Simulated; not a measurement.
**In2GeO3: from a guess to a relaxed structure**

The task: take a trial cell of In2GeO3 to zero force and stress.

Computed with an electronic-structure code (DFT PBE, scalar-relativistic, plane waves, PAW, unless a step's input says otherwise).

### 1 Starting point

The structure is tetragonal, space group P4/mmm (No. 123). Conventional cell: a = 4.222 Å, b = 4.222 Å, c = 6.069 Å, α = 90.00°, β = 90.00°, γ = 90.00°. In (site symmetry mmm) has 2 Ge at 2.11 Å as nearest neighbours. Ge (site symmetry 4/mmm) is surrounded by 4 In at 2.11 Å. O (site symmetry mmm) has 2 O at 2.11 Å as nearest neighbours. O (site symmetry 4/mmm) is surrounded by 4 O at 2.11 Å.

Coordinates:

```
In Ge O
1.0
     4.22165    0.00000    0.00000
     0.00000    4.22165    0.00000
     0.00000    0.00000    6.06894
In Ge O
2 1 3
Direct
  0.00000 0.50000 0.00000
  0.50000 0.00000 0.00000
  0.00000 0.00000 0.00000
  0.00000 0.50000 0.50000
  0.50000 0.00000 0.50000
  0.50000 0.50000 0.50000
```

A structure generator made this guess: random cell by space group and Wyckoff sites (P4/mmm, No. 123). Its size is a rough estimate.

### 2 Probe: one point on a coarse mesh

input.yaml reads:

```yaml
crystal:
  lattice:
    - [4.22164741, 0.0, 0.0]
    - [0.0, 4.22164741, 0.0]
    - [0.0, 0.0, 6.06893785]
  atoms:
    - { symbol: In, position: [0.0, 0.5, 0.0] }
    - { symbol: In, position: [0.5, 0.0, 0.0] }
    - { symbol: Ge, position: [0.0, 0.0, 0.0] }
    - { symbol: O, position: [0.0, 0.5, 0.5] }
    - { symbol: O, position: [0.5, 0.0, 0.5] }
    - { symbol: O, position: [0.5, 0.5, 0.5] }
basis:
  ecutwfc: 420
kpoints:
  mp_grid: { grid: [4, 4, 4] }
hamiltonian:
  xc: pbe
scf:
  occupations: { method: gaussian, width: 0.1 }
  lower_state_search: "off"
output:
  forces: true
  stress: true
  eigenvalues: true
```

Launch:

```bash
> dft run input.yaml --threads 1 --pin off --max-ram 2560MiB --backend cpu --events-out ev --progress --plain --runs-dir out
```

Log, cut to the lines that bear on the results:

```text
[...]
SCF converged after 11 iterations
Free energy (F): -17171.953431 eV
[...]
E sigma→0 (E₀):  -17171.931579 eV
Entropy (-TS):   -0.043705 eV (-7.284 meV/atom)
Fermi energy:    6.443416 eV
[...]
--- Forces (eV/Å), atoms counted from 1 ---
  atom   1  In     0.00000000     0.00000000     0.00000000
  atom   2  In    -0.00000000    -0.00000000     0.00000000
  atom   3  Ge    -0.00000000     0.00000000     0.00000000
  atom   4  O      0.00000000     0.00000000     0.00000000
  atom   5  O      0.00000000    -0.00000000     0.00000000
  atom   6  O      0.00000000     0.00000000     0.00000000
[...]
--- Stress (GPa, compression-positive) ---
       49.056205       0.000000       0.000000
        0.000000      49.056205       0.000000
        0.000000       0.000000     -17.755927
  P = ⅓ Tr σ = 26.7855 GPa (267.855 kbar)
--- Band table (eV; the first three rows and the last of 18) ---
[...]
```

Wall time 4.8 s (1 thread of Arm Neoverse V2, shared host); peak memory 0.38 GiB.

The probe gives pressure 26.8 GPa, largest force 0.00 eV/Å, gap on this mesh none (metal). A guess like this is first relaxed loosely on the coarse mesh.

(Continued in part 2 of 3.)
